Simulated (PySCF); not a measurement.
# GeH7NSSi: core binding energies at several levels of theory

Aim: compute the core binding energies of GeH7NSSi (`[NH2][GeH2][S][SiH3]`) at several levels, and see how far they spread and what each costs.

Programs: PySCF 2.14.0, with density-fitted response routines of our own. Each step states its level of theory. These are calculated values for one molecule in the gas phase, unless marked as measured. Atoms count from 0, in the outputs and in this text.

**1. The molecule as given**

11 atoms, charge 0, multiplicity 1; geometry from: GFN2-xTB. The atoms were then displaced at random by about 0.01 Å, so the start is not that level's minimum.

Bonds of the start (Å): N0–Ge1 1.80, Ge1–S2 2.18, S2–Si3 2.18, N0–H4 1.02, N0–H5 1.03, Ge1–H6 1.51, Ge1–H7 1.51, Si3–H8 1.45, Si3–H9 1.43, Si3–H10 1.46.

**2. Relaxing the molecule at PBE0-D3(BJ)/def2-SVP**

The job: settings as JSON, then the geometry in Å.

```
{"job": {"xc": "PBE0", "basis": "def2-SVP", "d3": "d3bj", "grid": 1, "shake": 0.01, "kind": "geom"}, "charge": 0, "multiplicity": 1}
N     -1.507070     0.707640    -0.689740
Ge    -1.139170    -0.587600     0.497890
S      0.749200    -0.062810     1.461300
Si     2.077650     0.048510    -0.261880
H     -1.514440     1.671870    -0.345350
H     -2.382240     0.616790    -1.226790
H     -2.129610    -0.789780     1.618580
H     -1.033910    -1.833020    -0.340660
H      1.946640    -1.210460    -0.966810
H      3.346450     0.245690     0.360740
H      1.624620     1.167350    -1.083030
```

The run is started by

```sh
$ OMP_NUM_THREADS=1 python probes_run.py task.json out
```

This one command runs all jobs of the session in turn.

Output:

```text
step   0  E = -2822.58903333  max force = 0.033235
step   1  E = -2822.59597611  max force = 0.011758
step   2  E = -2822.59681204  max force = 0.002449
step   3  E = -2822.59724045  max force = 0.002879
step   4  E = -2822.59757645  max force = 0.006672
step   5  E = -2822.59779922  max force = 0.002452
step   6  E = -2822.59793095  max force = 0.000768
step   7  E = -2822.59800197  max force = 0.001256
step   8  E = -2822.59803140  max force = 0.001289
step   9  E = -2822.59809666  max force = 0.000962
step  10  E = -2822.59812794  max force = 0.000696
step  11  E = -2822.59815090  max force = 0.000558
step  12  E = -2822.59815899  max force = 0.000358
optimisation converged
```

Wall time 82 s (1 thread of Arm Neoverse V1, shared host); peak memory 0.5 GiB.

The steps of the relaxation:

```
step  energy from step 0 (eV)  largest force component (eV/Å)
   0                   0.0000                          1.7090
   1                  -0.1889                          0.6046
   2                  -0.2117                          0.1259
   3                  -0.2233                          0.1480
   4                  -0.2325                          0.3431
   5                  -0.2385                          0.1261
   6                  -0.2421                          0.0395
   7                  -0.2440                          0.0646
   8                  -0.2448                          0.0663
   9                  -0.2466                          0.0495
  10                  -0.2475                          0.0358
  11                  -0.2481                          0.0287
  12                  -0.2483                          0.0184
```

Distances of close pairs at the start and the end, largest changes first:

```
   bond  before (Å)  after (Å)  change (Å)
 Si3–H9       1.427      1.494      +0.067
 Ge1–S2       2.184      2.228      +0.044
 Si3–H8       1.449      1.492      +0.044
 N0–Ge1       1.795      1.830      +0.035
 Ge1–H7       1.505      1.538      +0.033
 Ge1–H6       1.509      1.542      +0.032
Si3–H10       1.460      1.490      +0.030
 S2–Si3       2.179      2.156      -0.023
```

The final coordinates are the input of the step that follows.

```
                         at the end point                value
  point group (found at 0.08 Å tolerance)                   C1
rotational constants (GHz, main isotopes)  4.376, 1.733, 1.342
                        dipole moment (D)                 2.92
```

**3. Core holes by ΔSCF: SCAN, X2C**

The job: settings as JSON, then the geometry in Å.

```
{"job": {"kind": "xps"}, "charge": 0, "multiplicity": 1}
N     -1.256464     0.552163    -0.780578
Ge    -1.179431    -0.665679     0.583546
S      0.767279    -0.294867     1.602059
Si     1.885836     0.217204    -0.168221
H     -1.492798     1.507282    -0.528565
H     -1.781300     0.270176    -1.603211
H     -2.256865    -0.530387     1.677736
H     -1.217946    -2.049281    -0.087067
H      1.601106    -0.728910    -1.286833
H      3.316082     0.074396     0.238395
H      1.662691     1.621252    -0.615433
```

Method: delta-SCF UKS SCAN, pcX-2 on the ionised atom, pcseg-1 elsewhere, spin-free X2C.

Output:

```text
ground state, core basis on atom 0 (N), 143 functions
  cycle   1  E = -2842.12203554  |g| = 5.27e-01
  cycle   2  E = -2841.98659259  |g| = 9.09e-01
  cycle   3  E = -2842.18640107  |g| = 9.15e-02
  cycle   4  E = -2842.18790899  |g| = 4.96e-02
  cycle   5  E = -2842.18865723  |g| = 1.12e-02
  cycle   6  E = -2842.18868698  |g| = 3.30e-03
  cycle   7  E = -2842.18869417  |g| = 1.42e-03
  cycle   8  E = -2842.18869384  |g| = 2.68e-04
  E(ground) = -2842.36729917 Eh
hole in N 1s of atom 0
  cycle   1  E = -2826.60306337  |g| = 1.86e+00
  cycle   2  E = -2824.77315369  |g| = 2.43e+00
  cycle   3  E = -2827.01218436  |g| = 6.70e-01
  cycle   4  E = -2827.13983354  |g| = 4.91e-01
  cycle   5  E = -2827.30874707  |g| = 1.15e-01
  cycle   6  E = -2827.31521312  |g| = 3.17e-02
  cycle   7  E = -2827.31584283  |g| = 1.24e-02
  cycle   8  E = -2827.31595071  |g| = 2.40e-03
  cycle   9  E = -2827.31595521  |g| = 1.23e-03
  cycle  10  E = -2827.31595563  |g| = 3.99e-04
  E(ion) = -2827.49422425 Eh   <S^2> = 0.7660   hole on atom = 1.000   binding energy = 404.717 eV
ground state, core basis on atom 2 (S), 154 functions
  cycle   1  E = -2842.31929917  |g| = 4.05e-01
  cycle   2  E = -2842.31895794  |g| = 4.93e-02
  cycle   3  E = -2842.31758571  |g| = 8.37e-02
  cycle   4  E = -2842.31974469  |g| = 7.34e-03
  cycle   5  E = -2842.31974477  |g| = 5.09e-03
  cycle   6  E = -2842.31975024  |g| = 4.59e-04
  E(ground) = -2842.48574802 Eh
hole in S 1s of atom 2
  cycle   1  E = -2750.09601888  |g| = 5.08e+00
  cycle   2  E = -2750.06172219  |g| = 2.31e+00
  cycle   3  E = -2750.18023155  |g| = 1.38e+00
  cycle   4  E = -2751.25178316  |g| = 3.87e-01
  cycle   5  E = -2751.30720166  |g| = 2.20e-01
  cycle   6  E = -2751.33024499  |g| = 5.97e-02
  cycle   7  E = -2751.33144413  |g| = 2.15e-02
  cycle   8  E = -2751.33167489  |g| = 7.44e-03
  cycle   9  E = -2751.33170169  |g| = 1.21e-03
  cycle  10  E = -2751.33170253  |g| = 3.10e-04
  E(ion) = -2751.48906059 Eh   <S^2> = 0.7512   hole on atom = 1.000   binding energy = 2476.146 eV
hole in S 2p of atom 2
  cycle   1  E = -2835.65401596  |g| = 1.53e+00
  cycle   2  E = -2835.36157681  |g| = 1.40e+00
  cycle   3  E = -2835.99631892  |g| = 4.48e-01
  cycle   4  E = -2836.09080680  |g| = 2.16e-01
  cycle   5  E = -2836.10877045  |g| = 8.69e-02
  cycle   6  E = -2836.11298735  |g| = 1.23e-02
  cycle   7  E = -2836.11306624  |g| = 5.19e-03
  cycle   8  E = -2836.11307911  |g| = 1.27e-03
  cycle   9  E = -2836.11308103  |g| = 4.36e-04
  E(ion) = -2836.28642098 Eh   <S^2> = 0.7535   hole on atom = 1.001   binding energy = 168.692 eV
  2p3/2 = 168.402 eV   2p1/2 = 169.639 eV
ground state, core basis on atom 3 (Si), 154 functions
  cycle   1  E = -2842.26764120  |g| = 2.88e-01
  cycle   2  E = -2842.26747756  |g| = 4.81e-02
  cycle   3  E = -2842.26684750  |g| = 5.84e-02
  cycle   4  E = -2842.26788921  |g| = 1.38e-02
  cycle   5  E = -2842.26793717  |g| = 2.89e-03
  cycle   6  E = -2842.26793743  |g| = 3.55e-04
  E(ground) = -2842.40636869 Eh
hole in Si 1s of atom 3
  cycle   1  E = -2773.32757156  |g| = 4.35e+00
  cycle   2  E = -2772.76947681  |g| = 2.38e+00
  cycle   3  E = -2773.52420295  |g| = 1.09e+00
  cycle   4  E = -2774.31311672  |g| = 3.67e-01
  cycle   5  E = -2774.38133766  |g| = 1.42e-01
  cycle   6  E = -2774.38914761  |g| = 6.92e-02
  cycle   7  E = -2774.39140792  |g| = 2.26e-02
  cycle   8  E = -2774.39170906  |g| = 7.77e-03
  cycle   9  E = -2774.39174890  |g| = 1.94e-03
  cycle  10  E = -2774.39175177  |g| = 7.82e-04
  cycle  11  E = -2774.39175257  |g| = 2.74e-04
  E(ion) = -2774.53943286 Eh   <S^2> = 0.7527   hole on atom = 1.000   binding energy = 1846.753 eV
hole in Si 2p of atom 3
  cycle   1  E = -2837.98719661  |g| = 1.23e+00
  cycle   2  E = -2837.46674867  |g| = 1.34e+00
  cycle   3  E = -2838.19150103  |g| = 4.24e-01
  cycle   4  E = -2838.30614779  |g| = 1.43e-01
  cycle   5  E = -2838.31507803  |g| = 6.20e-02
  cycle   6  E = -2838.31722170  |g| = 2.00e-02
  cycle   7  E = -2838.31741389  |g| = 6.80e-03
  cycle   8  E = -2838.31743967  |g| = 3.08e-03
  cycle   9  E = -2838.31744278  |g| = 5.55e-04
  cycle  10  E = -2838.31744531  |g| = 2.76e-04
  E(ion) = -2838.46860978 Eh   <S^2> = 0.7527   hole on atom = 1.002   binding energy = 107.152 eV
  2p3/2 = 106.911 eV   2p1/2 = 107.536 eV
```

Run time: 27 s. Hardware: 1 thread of Arm Neoverse V1, shared host; peak memory 0.55 GiB.

Binding energies by hole, beside the orbital energy of the ground state; the difference holds orbital relaxation and, for a density functional, its self-interaction error:

```
       hole  stands for                 environment  ΔSCF (eV; 2p as the shell's mean)  −ε (eV)   ⟨S²⟩
  N1s on N0          N0  nitrogen bonded to Ge, 2 H                             404.72    386.0  0.766
  S1s on S2          S2     sulfur bonded to Ge, Si                            2476.15   2414.5  0.751
  S2p on S2          S2     sulfur bonded to Ge, Si                             168.81    157.7  0.753
Si1s on Si3         Si3    silicon bonded to S, 3 H                            1846.75   1793.8  0.753
Si2p on Si3         Si3    silicon bonded to S, 3 H                             107.12     96.5  0.753
```

With the spin-orbit splitting: S2 2p3/2 168.40, 2p1/2 169.64 eV; Si3 2p3/2 106.91, 2p1/2 107.54 eV. The table gives each 2p level as the mean over the whole 2p shell (two parts 2p3/2, one part 2p1/2), which differs a little from the single hole in the log.

**4. Core holes by ΔSCF: B3LYP, X2C**

Same as in step 3 but for these lines:

```diff
@@ -1,2 +1,2 @@
-{"job": {"kind": "xps"}, "charge": 0, "multiplicity": 1}
+{"job": {"kind": "xps", "xc": "B3LYP"}, "charge": 0, "multiplicity": 1}
 N     -1.256464     0.552163    -0.780578
```

Method: delta-SCF UKS B3LYP, pcX-2 on the ionised atom, pcseg-1 elsewhere, spin-free X2C.

Output:

```text
ground state, core basis on atom 0 (N), 143 functions
  cycle   1  E = -2842.26237914  |g| = 5.04e-01
  cycle   2  E = -2842.18205518  |g| = 7.73e-01
  cycle   3  E = -2842.32303642  |g| = 7.29e-02
  cycle   4  E = -2842.32407782  |g| = 3.59e-02
  cycle   5  E = -2842.32448392  |g| = 5.10e-03
  cycle   6  E = -2842.32449293  |g| = 1.16e-03
  cycle   7  E = -2842.32449370  |g| = 2.81e-04
  E(ground) = -2842.32863341 Eh
hole in N 1s of atom 0
  cycle   1  E = -2826.75071709  |g| = 1.87e+00
  cycle   2  E = -2826.03434984  |g| = 2.10e+00
  cycle   3  E = -2827.38047712  |g| = 3.79e-01
  cycle   4  E = -2827.41116570  |g| = 2.45e-01
  cycle   5  E = -2827.45401013  |g| = 3.99e-02
  cycle   6  E = -2827.45490760  |g| = 5.41e-03
  cycle   7  E = -2827.45492675  |g| = 2.53e-03
  cycle   8  E = -2827.45493221  |g| = 7.12e-04
  cycle   9  E = -2827.45493265  |g| = 2.78e-04
  E(ion) = -2827.45894627 Eh   <S^2> = 0.7592   hole on atom = 1.000   binding energy = 404.625 eV
ground state, core basis on atom 2 (S), 154 functions
  cycle   1  E = -2842.44402814  |g| = 2.21e-01
  cycle   2  E = -2842.44410403  |g| = 3.77e-02
  cycle   3  E = -2842.44406081  |g| = 3.17e-02
  cycle   4  E = -2842.44425053  |g| = 9.68e-03
  cycle   5  E = -2842.44427319  |g| = 1.79e-03
  cycle   6  E = -2842.44427560  |g| = 1.07e-04
  E(ground) = -2842.44817211 Eh
hole in S 1s of atom 2
  cycle   1  E = -2750.30498386  |g| = 5.14e+00
  cycle   2  E = -2750.60504826  |g| = 2.20e+00
  cycle   3  E = -2751.08595030  |g| = 9.18e-01
  cycle   4  E = -2751.46329031  |g| = 3.46e-01
  cycle   5  E = -2751.51467167  |g| = 1.71e-01
  cycle   6  E = -2751.52769322  |g| = 2.03e-02
  cycle   7  E = -2751.52788094  |g| = 8.81e-03
  cycle   8  E = -2751.52792279  |g| = 4.70e-04
  cycle   9  E = -2751.52792032  |g| = 2.21e-04
  E(ion) = -2751.53187900 Eh   <S^2> = 0.7516   hole on atom = 1.000   binding energy = 2473.958 eV
hole in S 2p of atom 2
  cycle   1  E = -2835.80971118  |g| = 1.53e+00
  cycle   2  E = -2835.72930586  |g| = 1.26e+00
  cycle   3  E = -2836.22170136  |g| = 2.45e-01
  cycle   4  E = -2836.24486652  |g| = 1.59e-01
  cycle   5  E = -2836.25556259  |g| = 4.78e-02
  cycle   6  E = -2836.25676763  |g| = 2.32e-03
  cycle   7  E = -2836.25677095  |g| = 1.39e-03
  cycle   8  E = -2836.25677031  |g| = 1.50e-04
  E(ion) = -2836.26078298 Eh   <S^2> = 0.7520   hole on atom = 1.001   binding energy = 168.367 eV
  2p3/2 = 168.046 eV   2p1/2 = 169.271 eV
ground state, core basis on atom 3 (Si), 154 functions
  cycle   1  E = -2842.37689159  |g| = 1.65e-01
  cycle   2  E = -2842.37698739  |g| = 3.64e-02
  cycle   3  E = -2842.37703237  |g| = 2.09e-02
  cycle   4  E = -2842.37710951  |g| = 4.62e-03
  cycle   5  E = -2842.37711824  |g| = 3.87e-04
  E(ground) = -2842.38101070 Eh
hole in Si 1s of atom 3
  cycle   1  E = -2773.47603620  |g| = 4.39e+00
  cycle   2  E = -2773.55451700  |g| = 2.13e+00
  cycle   3  E = -2774.16263749  |g| = 7.75e-01
  cycle   4  E = -2774.49120591  |g| = 3.16e-01
  cycle   5  E = -2774.55663948  |g| = 7.79e-02
  cycle   6  E = -2774.56021199  |g| = 3.59e-02
  cycle   7  E = -2774.56092395  |g| = 1.16e-02
  cycle   8  E = -2774.56098134  |g| = 3.05e-03
  cycle   9  E = -2774.56098592  |g| = 3.53e-04
  E(ion) = -2774.56487949 Eh   <S^2> = 0.7519   hole on atom = 1.000   binding energy = 1845.371 eV
hole in Si 2p of atom 3
  cycle   1  E = -2838.10549714  |g| = 1.23e+00
  cycle   2  E = -2837.94432271  |g| = 1.12e+00
  cycle   3  E = -2838.38560990  |g| = 2.77e-01
  cycle   4  E = -2838.43576713  |g| = 8.81e-02
  cycle   5  E = -2838.44060170  |g| = 2.97e-02
  cycle   6  E = -2838.44122509  |g| = 7.29e-03
  cycle   7  E = -2838.44125171  |g| = 2.57e-03
  cycle   8  E = -2838.44125378  |g| = 8.51e-04
  cycle   9  E = -2838.44125327  |g| = 1.99e-04
  E(ion) = -2838.44512924 Eh   <S^2> = 0.7530   hole on atom = 1.002   binding energy = 107.101 eV
  2p3/2 = 106.855 eV   2p1/2 = 107.476 eV
```

Run time: 40 s. Hardware: 1 thread of Arm Neoverse V1, shared host; peak memory 0.68 GiB.

Binding energies by hole, beside the orbital energy of the ground state; the difference holds orbital relaxation and, for a density functional, its self-interaction error:

```
       hole  stands for                 environment  ΔSCF (eV; 2p as the shell's mean)  −ε (eV)   ⟨S²⟩
  N1s on N0          N0  nitrogen bonded to Ge, 2 H                             404.62    389.7  0.759
  S1s on S2          S2     sulfur bonded to Ge, Si                            2473.96   2424.6  0.752
  S2p on S2          S2     sulfur bonded to Ge, Si                             168.45    159.9  0.752
Si1s on Si3         Si3    silicon bonded to S, 3 H                            1845.37   1803.3  0.752
Si2p on Si3         Si3    silicon bonded to S, 3 H                             107.06     99.1  0.753
```

With the spin-orbit splitting: S2 2p3/2 168.05, 2p1/2 169.27 eV; Si3 2p3/2 106.86, 2p1/2 107.48 eV. The table gives each 2p level as the mean over the whole 2p shell (two parts 2p3/2, one part 2p1/2), which differs a little from the single hole in the log.

**5. Core-electron binding energies: PBE0, X2C**

Same as in step 4 but for these lines:

```diff
@@ -1,2 +1,2 @@
-{"job": {"kind": "xps", "xc": "B3LYP"}, "charge": 0, "multiplicity": 1}
+{"job": {"kind": "xps", "xc": "PBE0"}, "charge": 0, "multiplicity": 1}
 N     -1.256464     0.552163    -0.780578
```

With the program's defaults for keys left out, this is: delta-SCF UKS PBE0, pcX-2 on the ionised atom, pcseg-1 elsewhere, spin-free X2C.

Output:

```text
ground state, core basis on atom 0 (N), 143 functions
  cycle   1  E = -2841.58558035  |g| = 4.44e-01
  cycle   2  E = -2841.54450789  |g| = 6.15e-01
  cycle   3  E = -2841.63436010  |g| = 5.63e-02
  cycle   4  E = -2841.63494953  |g| = 2.86e-02
  cycle   5  E = -2841.63520422  |g| = 4.03e-03
  cycle   6  E = -2841.63520954  |g| = 7.52e-04
  cycle   7  E = -2841.63520974  |g| = 2.50e-04
  E(ground) = -2841.63848930 Eh
hole in N 1s of atom 0
  cycle   1  E = -2826.07629112  |g| = 1.87e+00
  cycle   2  E = -2825.62596231  |g| = 1.93e+00
  cycle   3  E = -2826.73741389  |g| = 3.17e-01
  cycle   4  E = -2826.76521996  |g| = 1.56e-01
  cycle   5  E = -2826.78205151  |g| = 2.88e-02
  cycle   6  E = -2826.78256335  |g| = 3.67e-03
  cycle   7  E = -2826.78257423  |g| = 1.62e-03
  cycle   8  E = -2826.78257529  |g| = 6.57e-04
  cycle   9  E = -2826.78257684  |g| = 2.09e-04
  E(ion) = -2826.78578209 Eh   <S^2> = 0.7613   hole on atom = 1.000   binding energy = 404.163 eV
ground state, core basis on atom 2 (S), 154 functions
  cycle   1  E = -2841.75570006  |g| = 2.77e-01
  cycle   2  E = -2841.75571076  |g| = 3.82e-02
  cycle   3  E = -2841.75554503  |g| = 4.32e-02
  cycle   4  E = -2841.75594944  |g| = 7.20e-03
  cycle   5  E = -2841.75595874  |g| = 1.29e-03
  cycle   6  E = -2841.75596068  |g| = 6.56e-05
  E(ground) = -2841.75914423 Eh
hole in S 1s of atom 2
  cycle   1  E = -2749.63692036  |g| = 5.14e+00
  cycle   2  E = -2750.07447111  |g| = 2.06e+00
  cycle   3  E = -2750.55168742  |g| = 7.73e-01
  cycle   4  E = -2750.81689794  |g| = 2.84e-01
  cycle   5  E = -2750.85342710  |g| = 1.25e-01
  cycle   6  E = -2750.86037772  |g| = 1.41e-02
  cycle   7  E = -2750.86046823  |g| = 5.93e-03
  cycle   8  E = -2750.86048747  |g| = 3.77e-04
  E(ion) = -2750.86368425 Eh   <S^2> = 0.7516   hole on atom = 1.000   binding energy = 2473.391 eV
hole in S 2p of atom 2
  cycle   1  E = -2835.12595944  |g| = 1.52e+00
  cycle   2  E = -2835.12899056  |g| = 1.17e+00
  cycle   3  E = -2835.54798885  |g| = 2.06e-01
  cycle   4  E = -2835.56542974  |g| = 1.28e-01
  cycle   5  E = -2835.57249541  |g| = 3.77e-02
  cycle   6  E = -2835.57323675  |g| = 1.85e-03
  cycle   7  E = -2835.57323972  |g| = 1.13e-03
  cycle   8  E = -2835.57324010  |g| = 1.36e-04
  E(ion) = -2835.57648414 Eh   <S^2> = 0.7523   hole on atom = 1.001   binding energy = 168.239 eV
  2p3/2 = 167.916 eV   2p1/2 = 169.138 eV
ground state, core basis on atom 3 (Si), 154 functions
  cycle   1  E = -2841.68686170  |g| = 2.09e-01
  cycle   2  E = -2841.68690887  |g| = 2.84e-02
  cycle   3  E = -2841.68690248  |g| = 2.27e-02
  cycle   4  E = -2841.68702924  |g| = 4.29e-03
  cycle   5  E = -2841.68703474  |g| = 8.57e-04
  cycle   6  E = -2841.68703423  |g| = 1.04e-04
  E(ground) = -2841.69009649 Eh
hole in Si 1s of atom 3
  cycle   1  E = -2772.81695690  |g| = 4.38e+00
  cycle   2  E = -2773.08210811  |g| = 1.97e+00
  cycle   3  E = -2773.60818783  |g| = 6.72e-01
  cycle   4  E = -2773.85209435  |g| = 2.64e-01
  cycle   5  E = -2773.89873364  |g| = 6.15e-02
  cycle   6  E = -2773.90088827  |g| = 2.82e-02
  cycle   7  E = -2773.90128907  |g| = 7.77e-03
  cycle   8  E = -2773.90131723  |g| = 1.90e-03
  cycle   9  E = -2773.90132036  |g| = 2.84e-04
  E(ion) = -2773.90438489 Eh   <S^2> = 0.7520   hole on atom = 1.000   binding energy = 1844.543 eV
hole in Si 2p of atom 3
  cycle   1  E = -2837.42827854  |g| = 1.22e+00
  cycle   2  E = -2837.35840590  |g| = 1.02e+00
  cycle   3  E = -2837.71911935  |g| = 2.46e-01
  cycle   4  E = -2837.75901819  |g| = 7.29e-02
  cycle   5  E = -2837.76239735  |g| = 2.51e-02
  cycle   6  E = -2837.76281356  |g| = 6.79e-03
  cycle   7  E = -2837.76283555  |g| = 2.06e-03
  cycle   8  E = -2837.76283878  |g| = 6.92e-04
  cycle   9  E = -2837.76283891  |g| = 2.01e-04
  E(ion) = -2837.76588349 Eh   <S^2> = 0.7538   hole on atom = 1.002   binding energy = 106.783 eV
  2p3/2 = 106.540 eV   2p1/2 = 107.157 eV
```

Run time: 40 s. Hardware: 1 thread of Arm Neoverse V1, shared host; peak memory 0.68 GiB.

Binding energies by hole, beside the orbital energy of the ground state; the difference holds orbital relaxation and, for a density functional, its self-interaction error:

```
       hole  stands for                 environment  ΔSCF (eV; 2p as the shell's mean)  −ε (eV)   ⟨S²⟩
  N1s on N0          N0  nitrogen bonded to Ge, 2 H                             404.16    391.5  0.761
  S1s on S2          S2     sulfur bonded to Ge, Si                            2473.39   2429.4  0.752
  S2p on S2          S2     sulfur bonded to Ge, Si                             168.32    161.1  0.752
Si1s on Si3         Si3    silicon bonded to S, 3 H                            1844.54   1807.0  0.752
Si2p on Si3         Si3    silicon bonded to S, 3 H                             106.75     99.9  0.754
```

With the spin-orbit splitting: S2 2p3/2 167.92, 2p1/2 169.14 eV; Si3 2p3/2 106.54, 2p1/2 107.16 eV. The table gives each 2p level as the mean over the whole 2p shell (two parts 2p3/2, one part 2p1/2), which differs a little from the single hole in the log.

(Part 1 of 3 ends here.)
